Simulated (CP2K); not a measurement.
**GFN2-xTB run of C2H4AlNO (SMILES NC1=[CH][AlH][O]1)**

Aim: the vertical ionisation energy of C2H4AlNO at GFN2-xTB, from 2 runs. 

The calculation is run with CP2K 2026.2.

2 further runs of the same task are left out: 1 that didn't finish, 1 set aside as unsound or not needed.

### Step 1. The structure to begin with

The species is C2H4AlNO (9 atoms), meant as a singlet with charge 0. SMILES: `NC1=[CH][AlH][O]1`. Geometry: a GFN2-xTB relaxation, a rough one for these elements and not checked as a minimum. This is one conformer, not always the lowest.

Bond lengths: N1–C2 1.360 Å, C2–C3 1.369 Å, C3–Al4 1.935 Å, C2–O5 1.381 Å, Al4–O5 1.746 Å, N1–H6 1.007 Å, N1–H7 1.008 Å, C3–H8 1.078 Å, Al4–H9 1.521 Å. Some angles: N1–C2–C3 130.4°, N1–C2–O5 114.0°, C3–C2–O5 115.5°, C2–C3–Al4 79.7°, C3–Al4–O5 78.2°, C2–O5–Al4 86.6°, C2–N1–H6 117.1°, C2–N1–H7 116.0°, C2–C3–H8 122.8°, Al4–C3–H8 157.5°.

### Step 2. Energy and forces at GFN2-xTB

The input, job.inp:

```
&GLOBAL
  PROJECT job
  RUN_TYPE ENERGY_FORCE
  PRINT_LEVEL MEDIUM
&END GLOBAL

&FORCE_EVAL
  METHOD Quickstep
  &DFT
    CHARGE 0
    MULTIPLICITY 1
    &QS
      METHOD XTB
      EPS_DEFAULT 1.0E-10
      &XTB
        GFN_TYPE TBLITE
        &TBLITE
          METHOD GFN2
        &END TBLITE
        CHECK_ATOMIC_CHARGES F
      &END XTB
    &END QS
    &POISSON
      PERIODIC NONE
      POISSON_SOLVER ANALYTIC
    &END POISSON
    &SCF
      SCF_GUESS ATOMIC
      EPS_SCF 1.0E-06
      MAX_SCF 150
      ADDED_MOS 8
      &DIAGONALIZATION
        ALGORITHM STANDARD
      &END DIAGONALIZATION
      &MIXING
        METHOD DIRECT_P_MIXING
        ALPHA 0.4
      &END MIXING
    &END SCF
    &PRINT
      &MOMENTS
        PERIODIC F
        REFERENCE COM
        MAX_MOMENT 1
      &END MOMENTS
      &MO ON
        ENERGIES T
        OCCUPATION_NUMBERS T
        NDIGITS 6
        &EACH
          QS_SCF 0
        &END EACH
        ADD_LAST NUMERIC
      &END MO
      &HIRSHFELD OFF
      &END HIRSHFELD
    &END PRINT
  &END DFT
  &SUBSYS
    &CELL
      ABC [angstrom] 13 12.3 15.5
      PERIODIC NONE
    &END CELL
    &COORD
      N      0.832720     0.431380    -1.365100
      C      0.177610     0.076340    -0.227150
      C     -0.950330    -0.678820    -0.050890
      Al    -0.467720    -0.340280     1.792160
      O      0.784260     0.519370     0.931460
      H      0.308290     0.403970    -2.223890
      H      1.507090     1.174390    -1.273430
      H     -1.507330    -1.095860    -0.873750
      H     -0.684590    -0.490480     3.290580
    &END COORD
    &TOPOLOGY
      &CENTER_COORDINATES
      &END CENTER_COORDINATES
    &END TOPOLOGY
  &END SUBSYS
  &PRINT
    &FORCES ON
    &END FORCES
  &END PRINT
&END FORCE_EVAL
```

Run with:

```console
OMP_NUM_THREADS=1 cp2k.psmp -i job.inp > job.out 2>&1
```

Standard output:

```text
CP2K| version string:                                       CP2K version 2026.2
[...]
 GLOBAL| Method name                                                        CP2K
[...]
 GLOBAL| Run type                                                   ENERGY_FORCE
[...]
                             - Atoms:                                          9
[...]
                             - Spherical basis functions:                     29
[...]
 Number of electrons:                                                         26
[...]
  *** SCF run converged in    18 steps ***
[...]
  Fermi energy:                                                -0.26380770538168
[...]
 TB_DIPOLE| Moment [Debye]         -0.59579616       0.04087824      -1.75395698
 TB_DIPOLE| Derivative [a.u.]       0.00000000       0.00000000       0.00000000
[...]
 ENERGY| Total FORCE_EVAL ( QS ) energy [hartree]            -14.368665654273599
 FORCES| Atomic forces [hartree/bohr]
 FORCES|   Atom     x               y               z               |f|
 FORCES|      1 -6.23862538E-05  1.62907289E-04 -4.66962493E-04   4.98482497E-04
 FORCES|      2  7.50120182E-05  1.07729665E-04  5.72316090E-05   1.43205938E-04
 FORCES|      3  1.48674480E-04  1.04315211E-04  4.35935694E-06   1.81672144E-04
 FORCES|      4  7.68876271E-05  5.55987257E-05 -2.58199069E-04   2.75081233E-04
 FORCES|      5 -2.29430793E-04 -1.87274944E-04  7.22486426E-05   3.04844649E-04
 FORCES|      6  2.63248591E-04  5.56563706E-05  3.83912024E-04   4.68813283E-04
 FORCES|      7 -2.16031623E-04 -2.36244312E-04  4.98132567E-05   3.23979008E-04
 FORCES|      8 -8.39231017E-05 -9.31717102E-05  4.92544026E-05   1.34722124E-04
 FORCES|      9  2.79490567E-05  3.04837061E-05  1.08342271E-04   1.15967469E-04
 FORCES| Sum     1.10107507E-16  1.47383733E-17  2.39500260E-16
 FORCES| Total atomic force                                       2.64009957E-16
[...]
```

It took 0.5 s on 1 thread of Arm Neoverse N1, shared host; peak memory 0.14 GiB.

### Step 3. The doublet cation at the same level

The input, job.inp:

```
&GLOBAL
 PROJECT job
 RUN_TYPE ENERGY_FORCE
 PRINT_LEVEL MEDIUM
&END

&FORCE_EVAL
 METHOD QS
 &DFT
  CHARGE 1
  MULTIPLICITY 2
  UKS T
  # Quickstep
  &QS
   METHOD XTB
   EPS_DEFAULT 1.0E-10
   &XTB
    GFN_TYPE TBLITE
    &TBLITE
     METHOD GFN2
    &END
    CHECK_ATOMIC_CHARGES F
   &END
  &END
  # cluster boundary conditions
  &POISSON
   PERIODIC NONE
   POISSON_SOLVER ANALYTIC
  &END
  # SCF settings
  &SCF
   SCF_GUESS ATOMIC
   EPS_SCF 1.0E-06
   MAX_SCF 150
   ADDED_MOS 4
   &DIAGONALIZATION
    ALGORITHM STANDARD
   &END
   &MIXING
    METHOD DIRECT_P_MIXING
    ALPHA 0.4
   &END
  &END
  # extra output
  &PRINT
   &MOMENTS
    PERIODIC F
    REFERENCE COM
    MAX_MOMENT 1
   &END
   &MO ON
    ENERGIES T
    OCCUPATION_NUMBERS T
    NDIGITS 6
    &EACH
     QS_SCF 0
    &END
    ADD_LAST NUMERIC
   &END
   &HIRSHFELD OFF
   &END
  &END
 &END
 # structure
 &SUBSYS
  # box in angstrom
  &CELL
   ABC [angstrom] 13 12.3 15.5
   PERIODIC NONE
  &END
  &COORD
   N      0.832720     0.431380    -1.365100
   C      0.177610     0.076340    -0.227150
   C     -0.950330    -0.678820    -0.050890
   Al    -0.467720    -0.340280     1.792160
   O      0.784260     0.519370     0.931460
   H      0.308290     0.403970    -2.223890
   H      1.507090     1.174390    -1.273430
   H     -1.507330    -1.095860    -0.873750
   H     -0.684590    -0.490480     3.290580
  &END
  &TOPOLOGY
   &CENTER_COORDINATES
   &END
  &END
 &END
 &PRINT
  &FORCES ON
  &END
 &END
&END
```

Run with:

```console
OMP_NUM_THREADS=1 cp2k.psmp job.inp > job.out
```

Standard output:

```text
CP2K| version string:                                       CP2K version 2026.2
[...]
 GLOBAL| Method name                                                        CP2K
[...]
 GLOBAL| Run type                                                   ENERGY_FORCE
[...]
                             - Atoms:                                          9
[...]
                             - Spherical basis functions:                     29
[...]
 Number of electrons:                                                         13
[...]
  *** SCF run converged in    19 steps ***
[...]
  Fermi energy:                                                -0.60689883118545
[...]
 TB_DIPOLE| Moment [Debye]         -1.30316647      -0.29799371      -2.70740083
 TB_DIPOLE| Derivative [a.u.]       0.00000000       0.00000000       0.00000000
[...]
 ENERGY| Total FORCE_EVAL ( QS ) energy [hartree]            -13.889174849327578
 FORCES| Atomic forces [hartree/bohr]
 FORCES|   Atom     x               y               z               |f|
 FORCES|      1 -3.08585164E-02 -1.61653736E-03  2.83883309E-02   4.19613936E-02
 FORCES|      2  7.26993758E-02  4.16058876E-02 -1.55913266E-02   8.52017523E-02
 FORCES|      3 -3.27615604E-02 -2.01290555E-02 -1.21395479E-02   4.03220454E-02
 FORCES|      4  4.66766299E-04  1.03375759E-03  4.48512176E-02   4.48655574E-02
 FORCES|      5 -1.74198172E-02 -1.37651464E-02 -2.65807495E-02   3.46333009E-02
 FORCES|      6  6.61828781E-04 -4.90978250E-03 -8.59422575E-03   9.91991420E-03
 FORCES|      7  9.45832876E-03  1.08806891E-03  1.82322850E-04   9.52245338E-03
 FORCES|      8 -1.86034204E-03 -3.14837038E-03 -4.03599671E-03   5.44631784E-03
 FORCES|      9 -3.86063550E-04 -1.58821966E-04 -6.48002476E-03   6.49345751E-03
 FORCES| Sum     6.28837260E-17  4.87890978E-18  8.76035355E-17
 FORCES| Total atomic force                                       1.07946960E-16
[...]
```

It took 0.54 s on 1 thread of Arm Neoverse N1, shared host; peak memory 0.14 GiB.

### Step 4. Outcome

At GFN2-xTB:

```
                                                   quantity         value
                             singlet C2H4AlNO: total energy  -14.36867 Eh
singlet C2H4AlNO: dipole moment (from atomic charges alone)        1.85 D
                              singlet C2H4AlNO: HOMO energy      -9.60 eV
                              singlet C2H4AlNO: LUMO energy      -6.28 eV
                            singlet C2H4AlNO: HOMO–LUMO gap       3.32 eV
                 singlet C2H4AlNO: largest force on an atom    0.026 eV/Å
                               doublet cation: total energy  -13.88917 Eh
         doublet cation: HOMO energy (highest over α and β)     -16.58 eV
          doublet cation: LUMO energy (lowest over α and β)     -16.45 eV
                   doublet cation: largest force on an atom    4.381 eV/Å
         vertical ionisation energy (to the doublet cation)     13.048 eV
```

**Reading.** The vertical ionisation energy comes to 13.05 eV (1259 kJ/mol). No empirical shift is applied, and without it xTB methods put this difference several eV too high. The dipole (singlet C2H4AlNO) comes from point charges on the atoms alone, without atomic dipoles, so it is partial.
